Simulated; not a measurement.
# TeW2S3: one candidate of a structure search, part 2 of 3

Aim: relax a trial structure of TeW2S3 and see where it ends.

DFT PBE, scalar-relativistic, plane waves, PAW. The steps go on from the part before.

**4. Final relaxation**

The end of the coarse run is made exact in the group found at a tolerance of 0.06 Å and reduced to its primitive cell.

The input, input.yaml:

```yaml
crystal:
  lattice:
    - [3.6739085101, 2.1211320673, 3.2487115779]
    - [-3.6739085101, 2.1211320673, 3.2487115779]
    - [0.0, -4.2422641346, 3.2487115779]
  atoms:
    - { symbol: Te, position: [0.5, 0.5, 0.5] }
    - { symbol: W, position: [0.7620539747, 0.7620539747, 0.7620539747] }
    - { symbol: W, position: [0.2379460253, 0.2379460253, 0.2379460253] }
    - { symbol: S, position: [0.0, 0.5, 0.0] }
    - { symbol: S, position: [0.0, 0.0, 0.5] }
    - { symbol: S, position: [0.5, 0.0, 0.0] }
basis:
  ecutwfc: 420
kpoints:
  mp_grid: { grid: [6, 6, 6] }
hamiltonian:
  xc: pbe
scf:
  occupations: { method: gaussian, width: 0.1 }
output:
  forces: true
  stress: true
  eigenvalues: true
  write_density: true
  write_potential: true
  elf: true
  volumetric_format: npy
relax:
  adjacent_minimum: "off"
  f_tol: 0.01
  max_steps: 80
  cell: { stress_tol: 0.05 }
```

Launch:

```sh
$ dft run input.yaml --threads 1 --pin off --max-ram 2560MiB --backend cpu --events-out ev --progress --plain --runs-dir out
```

The program printed:

```text
Warning: RAYON_NUM_THREADS=1 ignored (pool sized by the plan → 1); use --threads N
Engine: dft, x86_64-unknown-linux-gnu
Pseudopotentials: kind: paw
Pseudopotential: Te, paw, valence charge 16, recommended cutoff 420 eV (normal), Te.paw
Pseudopotential: W, paw, valence charge 14, recommended cutoff 420 eV (normal), W.paw
Pseudopotential: S, paw, valence charge 6, recommended cutoff 420 eV (normal), S.paw
Functional definition: PBE
  parameter kappa = 0.804
  parameter beta = 0.06672455060314922
  exchange = pbe_x(kappa = kappa, mu = beta*pi^2/3)
  correlation = pbe_c(beta = beta)
Crystal: 6 atoms, lattice volume = 151.900 Å³
Basis set: ecut = 420 eV, 2957 PW (Γ), exchange–correlation on 72×72×72 points (8 copies of the dense FFT grid, shifted against one another)
Bands: 38, of which v1, the nominal top of the filled ones, is band 31 counted from 1 (30 counted from 0)
Symmetry: 12 space group operations
Space group: R-3m (ITA 166), of the structure as read, at distance tolerance 5.3e-5 Å
k-points: 32 of 216
Non-local potential: Te, projectors of the file, l = 0: 2, l = 1: 2, l = 2: 2, l = 3: 2
Non-local potential: W, projectors of the file, l = 0: 3, l = 1: 2, l = 2: 2, l = 3: 1
Non-local potential: S, projectors of the file, l = 0: 2, l = 1: 2, l = 2: 2
PAW form: soft (Blöchl's): semilocal exchange-correlation on the pseudo side does not see the compensation charge
PAW one-centre angular grid: Te, 590 points (default); XC on 64 Gauss nodes
PAW one-centre angular grid: W, 590 points (default); XC on 64 Gauss nodes
PAW one-centre angular grid: S, 110 points (default); XC on 64 Gauss nodes
Initial density: superposition of atomic densities (neutral atoms: chi_scale 0, normalization atom), corrected by the library's trained network
Initial wavefunctions: pseudopotential atomic-orbital guess
Functional: x = pbe(κ = 0.804, μ = 0.2195149727645171), c = pbe(β = 0.06672455060314922)
SCF iter   1: F=—  HF=-30454.682737 eV  |F-HF|=—  |Δ(HF+E_count)|=         —  Δρ=5.28e-3  dr2=3.87e-2  ethr=1.77e-3  ⟨swp⟩=6.5  Hψ=5438  notcnv=0
preconditioner: auto → Kerker (q_TF=auto, 2.350 Å⁻¹)  [metal: Δε(μ)=0.048 eV  Ē_g=7.172 eV  σ=0.100 eV  W_gap=0.26  n_scr=26 (ndim 8)  ℏωp=18.1 eV  f_vac=0.000  D(μ)=2.84/eV (n_scr^D=18)]
SCF iter   2: F=—  HF=-30454.679417 eV  |F-HF|=—  |Δ(HF+E_count)|=   3.32e-3  Δρ=2.97e-3  dr2=1.33e-2  ethr=6.24e-5  ⟨swp⟩=1.6  Hψ=1513  notcnv=0
SCF iter   3: F=—  HF=-30454.678699 eV  |F-HF|=—  |Δ(HF+E_count)|=   7.18e-4  Δρ=3.40e-4  dr2=4.43e-4  ethr=2.15e-5  ⟨swp⟩=2.0  Hψ=1487  notcnv=0
SCF iter   4: F=—  HF=-30454.678689 eV  |F-HF|=—  |Δ(HF+E_count)|=   1.07e-5  Δρ=1.22e-4  dr2=7.41e-5  ethr=7.15e-7  ⟨swp⟩=2.0  Hψ=1688  notcnv=0
SCF iter   5: F=—  HF=-30454.678932 eV  |F-HF|=—  |Δ(HF+E_count)|=   2.43e-4  Δρ=4.71e-5  dr2=8.57e-6  ethr=1.19e-7  ⟨swp⟩=2.1  Hψ=1594  notcnv=0
SCF iter   6: F=—  HF=-30454.678934 eV  |F-HF|=—  |Δ(HF+E_count)|=   1.61e-6  Δρ=1.81e-5  dr2=1.01e-6  ethr=1.38e-8  ⟨swp⟩=2.1  Hψ=1756  notcnv=0
SCF iter   7: F=—  HF=-30454.678934 eV  |F-HF|=—  |Δ(HF+E_count)|=   1.26e-7  Δρ=6.13e-6  dr2=1.09e-7  ethr=1.63e-9  ⟨swp⟩=2.0  Hψ=1929  notcnv=0
SCF iter   8: F=-30454.678934 eV  HF=-30454.678934 eV  |F-HF|=8.75e-9  |Δ(HF+E_count)|=   3.77e-8  Δρ=2.33e-6  dr2=1.32e-8  ethr=1.61e-10  ⟨swp⟩=13.3  Hψ=8903  notcnv=0
SCF 1 converged in 8 iterations: F = -30454.678934 eV  dr2 = 1.32e-8
relax step   1: F+E_penalty+E_count = -30454.67893371 eV  Δ(F+E_penalty+E_count) = +0.000e0 eV  max|allowed force component| = 1.017e-1 eV/Å  Δτ_max = 0.0000 Å  P = +0.197 GPa  Ω = 151.900 Å³  (8 SCF iters, dr2 threshold 1.00e-7 eV, accepted)
Crystal: 6 atoms, lattice volume = 152.372 Å³
Basis set: ecut = 420 eV, 2981 PW (Γ), exchange–correlation on 72×72×72 points (8 copies of the dense FFT grid, shifted against one another)
Initial density: handed on by an earlier stage of this run
Initial wavefunctions: those handed on with the density
iter 1 solved again at ethr=1.99e-6 eV; its pass at ethr=3.10e-3 eV (dr2=1.24e-3 eV) is discarded
SCF iter   1: F=—  HF=-30454.684551 eV  |F-HF|=—  |Δ(HF+E_count)|=         —  Δρ=1.21e-3  dr2=1.26e-3  ethr=1.99e-6  ⟨swp⟩=2.3  Hψ=6758  notcnv=0
preconditioner: auto → Kerker (q_TF=auto, 2.349 Å⁻¹)  [metal: Δε(μ)=0.077 eV  Ē_g=7.170 eV  σ=0.100 eV  W_gap=0.42  n_scr=26 (ndim 8)  ℏωp=18.0 eV  f_vac=0.000  D(μ)=2.65/eV (n_scr^D=18)]
SCF iter   2: F=—  HF=-30454.684492 eV  |F-HF|=—  |Δ(HF+E_count)|=   5.97e-5  Δρ=7.02e-4  dr2=4.61e-4  ethr=1.99e-6  ⟨swp⟩=1.0  Hψ=1216  notcnv=0
SCF iter   3: F=—  HF=-30454.684720 eV  |F-HF|=—  |Δ(HF+E_count)|=   2.28e-4  Δρ=7.90e-5  dr2=1.08e-5  ethr=7.44e-7  ⟨swp⟩=2.6  Hψ=1892  notcnv=0
SCF iter   4: F=—  HF=-30454.684724 eV  |F-HF|=—  |Δ(HF+E_count)|=   4.30e-6  Δρ=1.83e-5  dr2=9.35e-7  ethr=1.74e-8  ⟨swp⟩=2.0  Hψ=1811  notcnv=0
iter 5 did not close the SCF: its close was put off for the readings that it lacked (scf_convergence_deferred on its scf_iter line)
SCF iter   5: F=-30454.684725 eV  HF=-30454.684725 eV  |F-HF|=5.22e-8  |Δ(HF+E_count)|=   4.19e-7  Δρ=6.91e-6  dr2=1.49e-7  ethr=1.51e-9  ⟨swp⟩=2.0  Hψ=1658  notcnv=0
SCF iter   6: F=-30454.684725 eV  HF=-30454.684725 eV  |F-HF|=3.09e-9  |Δ(HF+E_count)|=   7.76e-8  Δρ=2.51e-6  dr2=1.80e-8  ethr=2.40e-10  ⟨swp⟩=7.1  Hψ=8620  notcnv=0
SCF 2 converged in 6 iterations: F = -30454.684725 eV  dr2 = 1.80e-8
relax step   2: F+E_penalty+E_count = -30454.68472474 eV  Δ(F+E_penalty+E_count) = -5.791e-3 eV  max|allowed force component| = 3.954e-3 eV/Å  Δτ_max = 0.0203 Å  P = -0.140 GPa  Ω = 152.372 Å³  energy of the carried Pulay correction = -6.451e-5 eV  (6 SCF iters, dr2 threshold 6.00e-7 eV, accepted)
Crystal: 6 atoms, lattice volume = 151.988 Å³
Basis set: ecut = 420 eV, 2951 PW (Γ), exchange–correlation on 72×72×72 points (8 copies of the dense FFT grid, shifted against one another)
iter 1 solved again at ethr=2.56e-6 eV; its pass at ethr=3.10e-3 eV (dr2=1.58e-3 eV) is discarded
SCF iter   1: F=—  HF=-30454.687055 eV  |F-HF|=—  |Δ(HF+E_count)|=         —  Δρ=1.23e-3  dr2=1.77e-3  ethr=2.56e-6  ⟨swp⟩=2.0  Hψ=6883  notcnv=0
preconditioner: auto → Resta (q_TF=auto, 2.350 Å⁻¹)  ε∞=7.3  [insulator: Δε(μ)=0.108 eV  Ē_g=7.174 eV  σ=0.100 eV  W_gap=0.55  n_scr=26 (ndim 8)  ℏωp=18.1 eV  f_vac=0.000  D(μ)=2.49/eV (n_scr^D=18)  ε∞_Penn≈7.3]
SCF iter   2: F=—  HF=-30454.686869 eV  |F-HF|=—  |Δ(HF+E_count)|=   1.87e-4  Δρ=6.85e-4  dr2=5.42e-4  ethr=2.56e-6  ⟨swp⟩=1.0  Hψ=1216  notcnv=0
SCF iter   3: F=—  HF=-30454.687064 eV  |F-HF|=—  |Δ(HF+E_count)|=   1.96e-4  Δρ=7.45e-5  dr2=7.78e-6  ethr=8.75e-7  ⟨swp⟩=2.0  Hψ=1690  notcnv=0
SCF iter   4: F=—  HF=-30454.687069 eV  |F-HF|=—  |Δ(HF+E_count)|=   5.11e-6  Δρ=1.78e-5  dr2=6.20e-7  ethr=1.26e-8  ⟨swp⟩=2.0  Hψ=2024  notcnv=0
iter 5 did not close the SCF: its close was put off for the readings that it lacked (scf_convergence_deferred on its scf_iter line)
SCF iter   5: F=-30454.687070 eV  HF=-30454.687070 eV  |F-HF|=3.07e-8  |Δ(HF+E_count)|=   3.81e-7  Δρ=4.71e-6  dr2=5.88e-8  ethr=9.99e-10  ⟨swp⟩=2.0  Hψ=1966  notcnv=0
SCF iter   6: F=-30454.687070 eV  HF=-30454.687070 eV  |F-HF|=3.07e-9  |Δ(HF+E_count)|=   4.00e-8  Δρ=1.72e-6  dr2=6.87e-9  ethr=9.48e-11  ⟨swp⟩=7.0  Hψ=8275  notcnv=0
SCF 3 converged in 6 iterations: F = -30454.687070 eV  dr2 = 6.87e-9
relax step   3: F+E_penalty+E_count = -30454.68706984 eV  Δ(F+E_penalty+E_count) = -2.345e-3 eV  max|allowed force component| = 1.934e-2 eV/Å  Δτ_max = 0.0180 Å  P = +0.003 GPa  Ω = 151.988 Å³  energy of the carried Pulay correction = -1.206e-5 eV  (6 SCF iters, dr2 threshold 5.72e-7 eV, accepted)
Crystal: 6 atoms, lattice volume = 151.989 Å³
iter 1 solved again at ethr=3.20e-9 eV; its pass at ethr=3.10e-3 eV (dr2=1.98e-6 eV) is discarded
SCF iter   1: F=—  HF=-30454.686867 eV  |F-HF|=—  |Δ(HF+E_count)|=         —  Δρ=5.43e-5  dr2=3.05e-6  ethr=3.20e-9  ⟨swp⟩=3.0  Hψ=6185  notcnv=0
preconditioner: auto → Resta (q_TF=auto, 2.350 Å⁻¹)  ε∞=7.3  [insulator: Δε(μ)=0.108 eV  Ē_g=7.175 eV  σ=0.100 eV  W_gap=0.55  n_scr=26 (ndim 8)  ℏωp=18.1 eV  f_vac=0.000  D(μ)=2.50/eV (n_scr^D=18)  ε∞_Penn≈7.3]
SCF iter   2: F=—  HF=-30454.687090 eV  |F-HF|=—  |Δ(HF+E_count)|=   2.23e-4  Δρ=3.00e-5  dr2=1.01e-6  ethr=3.20e-9  ⟨swp⟩=1.7  Hψ=1296  notcnv=0
iter 3 did not close the SCF: its close was put off for the readings that it lacked (scf_convergence_deferred on its scf_iter line)
SCF iter   3: F=-30454.687090 eV  HF=-30454.687090 eV  |F-HF|=1.12e-9  |Δ(HF+E_count)|=   2.04e-7  Δρ=2.82e-6  dr2=1.01e-8  ethr=1.63e-9  ⟨swp⟩=2.0  Hψ=1696  notcnv=0
iter 4 did not close the SCF: its close was put off for the readings that it lacked (scf_convergence_deferred on its scf_iter line)
SCF iter   4: F=-30454.687090 eV  HF=-30454.687090 eV  |F-HF|=1.93e-10  |Δ(HF+E_count)|=   4.73e-9  Δρ=7.75e-7  dr2=1.08e-9  ethr=1.62e-11  ⟨swp⟩=2.0  Hψ=2048  notcnv=0
iter 5 did not close the SCF: its close was put off for the readings that it lacked (scf_convergence_deferred on its scf_iter line)
SCF iter   5: F=-30454.687090 eV  HF=-30454.687090 eV  |F-HF|=1.46e-11  |Δ(HF+E_count)|=  3.82e-10  Δρ=1.83e-7  dr2=8.40e-11  ethr=1.75e-12  ⟨swp⟩=2.1  Hψ=1732  notcnv=0
SCF iter   6: F=-30454.687090 eV  HF=-30454.687090 eV  |F-HF|=7.28e-12  |Δ(HF+E_count)|=  3.64e-11  Δρ=5.56e-8  dr2=7.47e-12  ethr=1.00e-12  ⟨swp⟩=5.9  Hψ=6163  notcnv=0
SCF 4 converged in 6 iterations: F = -30454.687090 eV  dr2 = 7.47e-12
relax step   4: F+E_penalty+E_count = -30454.68708951 eV  Δ(F+E_penalty+E_count) = -1.967e-5 eV  max|allowed force component| = 1.159e-3 eV/Å  Δτ_max = 0.0009 Å  P = +0.006 GPa  Ω = 151.989 Å³  energy of the carried Pulay correction = -1.210e-5 eV  (6 SCF iters, accepted)
Initial wavefunctions: pseudopotential atomic-orbital guess (no wavefunctions were taken with the density)
iter 1 solved again at ethr=5.74e-8 eV; its pass at ethr=3.10e-3 eV (dr2=3.56e-5 eV) is discarded
SCF iter   1: F=—  HF=-30454.686767 eV  |F-HF|=—  |Δ(HF+E_count)|=         —  Δρ=7.26e-5  dr2=2.33e-7  ethr=5.74e-8  ⟨swp⟩=4.2  Hψ=9009  notcnv=0
SCF iter   2: F=—  HF=-30454.687090 eV  |F-HF|=—  |Δ(HF+E_count)|=   3.23e-4  Δρ=3.67e-5  dr2=5.96e-8  ethr=3.76e-10  ⟨swp⟩=2.4  Hψ=2002  notcnv=0
SCF iter   3: F=—  HF=-30454.687124 eV  |F-HF|=—  |Δ(HF+E_count)|=   3.44e-5  Δρ=9.52e-7  dr2=6.89e-10  ethr=9.62e-11  ⟨swp⟩=2.0  Hψ=1746  notcnv=0
SCF iter   4: F=—  HF=-30454.687124 eV  |F-HF|=—  |Δ(HF+E_count)|=   7.85e-9  Δρ=2.97e-7  dr2=8.75e-11  ethr=1.11e-12  ⟨swp⟩=2.5  Hψ=2105  notcnv=0
iter 5 did not close the SCF: its close was put off for the readings that it lacked (scf_convergence_deferred on its scf_iter line)
SCF iter   5: F=-30454.687124 eV  HF=-30454.687124 eV  |F-HF|=1.09e-11  |Δ(HF+E_count)|=  2.91e-11  Δρ=2.54e-8  dr2=6.15e-13  ethr=1.00e-12  ⟨swp⟩=1.0  Hψ=1216  notcnv=0
iter 6 did not close the SCF: its close was put off for the readings that it lacked (scf_convergence_deferred on its scf_iter line)
SCF iter   6: F=-30454.687124 eV  HF=-30454.687124 eV  |F-HF|=3.64e-12  |Δ(HF+E_count)|=  1.09e-11  Δρ=9.07e-9  dr2=1.73e-13  ethr=1.00e-12  ⟨swp⟩=1.0  Hψ=1216  notcnv=0
iter 7 did not close the SCF: its close was put off for the readings that it lacked (scf_convergence_deferred on its scf_iter line)
SCF iter   7: F=-30454.687124 eV  HF=-30454.687124 eV  |F-HF|=7.28e-12  |Δ(HF+E_count)|=  1.09e-11  Δρ=2.96e-9  dr2=1.36e-14  ethr=1.00e-12  ⟨swp⟩=1.0  Hψ=1216  notcnv=0
iter 8 did not close the SCF: its close was put off for the readings that it lacked (scf_convergence_deferred on its scf_iter line)
SCF iter   8: F=-30454.687124 eV  HF=-30454.687124 eV  |F-HF|=1.82e-11  |Δ(HF+E_count)|=    0.00e0  Δρ=8.93e-10  dr2=7.34e-16  ethr=1.00e-12  ⟨swp⟩=1.0  Hψ=1216  notcnv=0
SCF iter   9: F=-30454.687124 eV  HF=-30454.687124 eV  |F-HF|=7.28e-12  |Δ(HF+E_count)|=  1.46e-11  Δρ=5.91e-10  dr2=6.58e-16  ethr=1.00e-12  ⟨swp⟩=3.7  Hψ=3695  notcnv=0
SCF 5 converged in 9 iterations: F = -30454.687124 eV  dr2 = 6.58e-16
relax step   5: F+E_penalty+E_count = -30454.68712426 eV  Δ(F+E_penalty+E_count) = -3.475e-5 eV  max|allowed force component| = 1.164e-3 eV/Å  Δτ_max = 0.0000 Å  P = +0.006 GPa  Ω = 151.989 Å³  stress off target by 9.68e-3 GPa  SCF on the basis re-selected at this cell (its energy is not comparable with the rows above)  (9 SCF iters)
basis re-selected at this cell: Δ(F+E_penalty+E_count) = -3.475e-5 eV, ΔP = -0.000 GPa vs the last step (what re-selecting the basis moved, of the pressure what is left beyond the Pulay correction that the steps carried, after the strain that the cell walked since its last selection, with what the two solves' SCF thresholds leave and, on support functions, any second-order correction that the steps lacked; it is no measure of the basis error at this ecutwfc). This SCF's stress stands 9.68e-3 GPa from its target on what of the cell is left free (relax.cell.stress_tol is 5.00e-2 GPa) and its largest allowed force component is 1.16e-3 eV/Å (relax.f_tol is 1.00e-2 eV/Å): within both
SCF converged after 9 iterations
Free energy (F): -30454.687124 eV
Harris-Foulkes:  -30454.687124 eV  (|F-HF|=7.28e-12)
Internal energy: -30454.674632 eV  (E = F + TS)
E sigma→0 (E₀):  -30454.680878 eV
Entropy (-TS):   -0.012493 eV (-2.082 meV/atom)
Fermi energy:    8.282950 eV
--- Per-component energies (eV) ---
  E_band       = -816.483090
  E_kinetic    = 1399.921339
  E_local      = -4584.996191  (includes V_loc(G=0)·N_el)
  E_nonlocal   = -221.003643
  E_hartree    = 2037.228108
  E_xc         = -944.270394
  E_vxc        = -837.051972  (∫ρ·V_xc dr)
  E_paw        = -23590.382430  (= ΣΔE_a)
  E_vpaw       = -647.808548  (= ΣTr[D̂ρ^β])
  E_aug_tail   = -0.000292  (compensation charges beyond the density's cutoff)
  E_ewald      = -4551.171128
  E_smearing   = -0.012493  (= −TS)
  E_closure    = -0.000000  (closes the sum)
  Σ components = -30454.687124   (vs F -30454.687124, Δ=0.00e0)
--- Forces (eV/Å), atoms counted from 1 ---
  atom   1  Te     0.00000000     0.00000000     0.00000000
  atom   2  W      0.00000000     0.00000000    -0.00116377
  atom   3  W     -0.00000000    -0.00000000     0.00116377
  atom   4  S      0.00000000    -0.00000000     0.00000000
  atom   5  S      0.00000000     0.00000000    -0.00000000
  atom   6  S      0.00000000     0.00000000     0.00000000
  max |Σ_I F_I| component: 2.31e-18 eV/Å
--- Stress (GPa, compression-positive) ---
        0.009681      -0.000000       0.000000
       -0.000000       0.009681      -0.000000
        0.000000      -0.000000      -0.001487
  P = ⅓ Tr σ = 0.0060 GPa (0.060 kbar)
--- Band table (eV; the first three rows and the last of 32) ---
  k-point 0: bands = ["-66.1228", "-66.1224", "-30.4898", "-30.4898", "-30.4769", "-30.4769", "-30.4657", "-30.4015", "-28.7064", "-28.7064", "-28.6815", "-28.6815", "-28.6742", "-5.7615", "-4.6797", "-4.6797", "-2.8233", "1.7830", "2.9389", "2.9389", "3.2243", "3.2243", "4.0295", "5.8041", "5.8041", "6.0440", "6.0566", "7.0898", "7.0898", "7.3257", "7.3257", "7.3422", "7.3422", "7.4796", "10.6818", "10.6818", "11.6039", "12.7505"]
  k-point 1: bands = ["-66.1227", "-66.1224", "-30.4892", "-30.4891", "-30.4777", "-30.4774", "-30.4651", "-30.4020", "-28.7064", "-28.7064", "-28.6815", "-28.6815", "-28.6742", "-5.6936", "-4.7446", "-4.6813", "-2.8594", "1.8694", "2.9606", "3.0029", "3.2656", "3.2712", "3.9976", "5.4244", "5.5905", "5.8213", "5.9018", "6.8338", "6.9040", "7.3548", "7.5390", "7.7977", "7.8882", "7.9288", "10.5516", "10.5769", "11.4529", "12.1364"]
  k-point 2: bands = ["-66.1227", "-66.1225", "-30.4880", "-30.4875", "-30.4795", "-30.4787", "-30.4640", "-30.4031", "-28.7064", "-28.7064", "-28.6815", "-28.6815", "-28.6742", "-5.5116", "-4.9223", "-4.6846", "-2.9290", "2.0999", "2.8055", "3.0858", "3.5099", "3.5883", "3.9612", "4.6829", "5.0224", "5.6352", "5.7311", "6.4320", "6.7345", "7.6313", "7.8093", "8.6597", "8.7641", "8.7835", "10.1923", "10.3939", "10.9403", "11.1321"]
  k-point 31: bands = ["-66.1228", "-66.1224", "-30.4894", "-30.4894", "-30.4776", "-30.4776", "-30.4645", "-30.4030", "-28.7064", "-28.7064", "-28.6815", "-28.6815", "-28.6744", "-5.2475", "-4.8594", "-4.8594", "-2.9723", "1.4732", "2.9816", "2.9816", "3.6781", "3.7605", "3.7605", "4.1241", "4.8511", "4.8511", "6.6102", "7.1803", "7.1803", "7.6352", "7.6352", "8.1784", "8.1784", "8.4319", "11.5271", "11.5271", "12.2943", "12.3890"]
--- Relaxed structure (4 steps of the walk, 4 accepted, 1 SCFs on fresh bases) ---
  F+E_penalty+E_count = -30454.68712426 eV   max|allowed force component| = 1.164e-3 eV/Å   (the final SCF, on the basis selected at the relaxed cell)
  cell:  # Å, volume = 151.9885 Å³
    - [3.7037677765101336, 2.138371322783987, 3.1983992176114935]
    - [-3.7037677765101336, 2.138371322783987, 3.1983992176114935]
    - [-1.2679961408046556e-34, -4.276742645567974, 3.1983992176114935]
  atoms:
    - { symbol: Te, position: [0.5, 0.5, 0.5] }
    - { symbol: W, position: [0.766079714633791, 0.766079714633791, 0.766079714633791] }
    - { symbol: W, position: [0.23392028536620904, 0.23392028536620904, 0.23392028536620904] }
    - { symbol: S, position: [5.551115123125783e-17, 0.5, 2.7755575615628914e-17] }
    - { symbol: S, position: [2.7755575615628914e-17, 2.7755575615628914e-17, 0.5] }
    - { symbol: S, position: [0.5, 5.551115123125783e-17, 2.7755575615628914e-17] }
```

Wall time 2 min (1 thread of AMD EPYC (Zen 3), shared host); peak memory 0.52 GiB.

Relaxation path:

| step | energy from step 1 (eV/cell) | largest force component (eV/Å) | pressure (GPa) | volume (Å³) |
| --- | --- | --- | --- | --- |
| 1 | 0.0000 | 0.1017 | 0.20 | 151.90 |
| 2 | -0.0058 | 0.0040 | -0.14 | 152.37 |
| 3 | -0.0081 | 0.0193 | 0.00 | 151.99 |
| 4 | -0.0082 | 0.0012 | 0.01 | 151.99 |
| 5 | -0.0082 | 0.0012 | 0.01 | 151.99 |

Step 1 is the start. Step 5 repeats the geometry before it on a plane-wave basis chosen anew for that cell, so its energy need not be comparable with the rows above.

Lengths and angles in the start's conventional setting:

|  | before | after | change |
| --- | --- | --- | --- |
| a (Å) | 7.348 | 7.408 | +0.8 % |
| b (Å) | 7.348 | 7.408 | +0.8 % |
| c (Å) | 9.746 | 9.595 | -1.5 % |
| volume (Å³/atom) | 25.32 | 25.33 | +0.1 % |
| shortest distance (Å) | 2.232 | 2.234 | +0.1 % |
| space group (0.01 Å) | R-3m | R-3m | same |

Forces and stress were held to the start's 12 operations: a distortion of lower symmetry was not tested.

The maps below are laid out on this run's own conventional cell (a, b, c = 7.408, 7.408, 9.595 Å).

Density in a lattice plane of the grid's cell (edges 7.41 and 9.60 Å, at 0.000 of the third edge), which holds Te and W and S.

Ten even steps from ' ' (0.02 e/Å³) to '@' (15.77 e/Å³):
```
                                    
                                    
..                                  
--::                              ::
::--                              --
::..                              ..
                                    
                                    
==::                              ::
@@++                              ++
==::                              ::
                                    
                                    
::..                              ..
::--                              --
--::                              ::
..                                  
                                    
                                    
                                    
```
Columns run along the first of these edges and rows up along the second, over one cell in 18 and 20 even steps from the bottom left corner. Atoms in the plane (fractional): Te at (1.00, 0.50), W at (0.00, 0.77), W at (0.00, 0.23), S at (0.50, 0.50).

ELF in the same plane.

Ten even steps from ' ' (0.01) to '@' (0.84):
```
......::::::..          ..::::::....
....--**####++::      ::++####**--..
**==--**@@@@##--      --##@@@@**--==
==%%====%%@@**::      ::**@@%%====%%
  ##++::**##==..      ..==##**::++##
##**--::--::              ::--::--**
----==--..    ..==++==..    ..--==--
****##**..  ::##@@@@@@##::  ..**##**
..--**##::  **@@@@**@@@@**  ::##**--
::  ++##::..##@@++  ++@@##..::##++  
..--**##::  **@@@@**@@@@**  ::##**--
****##**..  ::##@@@@@@##::  ..**##**
----==--..    ..==++==..    ..--==--
##**--::--::              ::--::--**
  ##++::**##==..      ..==##**::++##
==%%====%%@@**::      ::**@@%%====%%
**==--**@@@@##--      --##@@@@**--==
....--**####++::      ::++####**--..
......::::::..          ..::::::....
                                    
```
Columns run along the first of these edges and rows up along the second, over one cell in 18 and 20 even steps from the bottom left corner. Atoms in the plane (fractional): Te at (1.00, 0.50), W at (0.00, 0.77), W at (0.00, 0.23), S at (0.50, 0.50).

Both are smooth fields of the valence electrons: close to the nuclei they are not physical.

The highest ELF values outside the cores: 0.85 in the shell around S, 0.8 Å from S; 0.69 beside Te, off the lines to its neighbours, 1.3 Å from Te.

[end of part 2 of 3]
